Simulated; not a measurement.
# SbRh: the cost of one run

Computed with an electronic-structure code (reference: DFT r2SCAN, plane waves, PAW, scalar-relativistic, no spin polarisation, unless a step's input says otherwise).

### Step 1. The system as given

The structure is cubic, space group Fm-3m (No. 225). Conventional cell: a = 5.534 Å, b = 5.534 Å, c = 5.534 Å, α = 90.00°, β = 90.00°, γ = 90.00°. Sb (site symmetry m-3m) has 6 Rh at 2.77 Å as nearest neighbours. Rh (site symmetry m-3m) has 6 Sb at 2.77 Å as nearest neighbours.

Coordinates:

```
CELL_PARAMETERS angstrom
0.00000 2.76679 2.76679
2.76679 0.00000 2.76679
2.76679 2.76679 0.00000
ATOMIC_POSITIONS crystal
Sb 0.00000 0.00000 0.00000
Rh 0.50000 0.50000 0.50000
```

### Step 2. Reference

Contents of input.yaml:

```yaml
crystal:
  lattice:
    - [0.0, 2.76679, 2.76679]
    - [2.76679, 0.0, 2.76679]
    - [2.76679, 2.76679, 0.0]
  atoms:
    - { symbol: Sb, position: [0.0, 0.0, 0.0] }
    - { symbol: Rh, position: [0.5, 0.5, 0.5] }
  symmetry: { tolerance: 0.0003 }
kpoints:
  mp_grid: { grid: [6, 6, 6], shift: [0, 0, 0] }
magnetization:
  spin_polarized: false
scf:
  occupations: { method: fermi_dirac, width: 0.0229 }
hamiltonian:
  pseudopotentials: { kind: paw }
  xc: r2scan
basis:
  ecutwfc: 500
output:
  forces: true
  stress: true
  eigenvalues: true
  write_density: true
  write_potential: true
  elf: true
  volumetric_format: npy
```

Command:

```
$ dft run input.yaml --threads 1 --pin off --max-ram 2560MiB --backend cpu --events-out ev --progress --plain --runs-dir out
```

Q: Estimate wall time and peak memory on 1 thread of Arm Neoverse V2, shared host.

About 2.8 s, with a peak of 0.41 GiB.
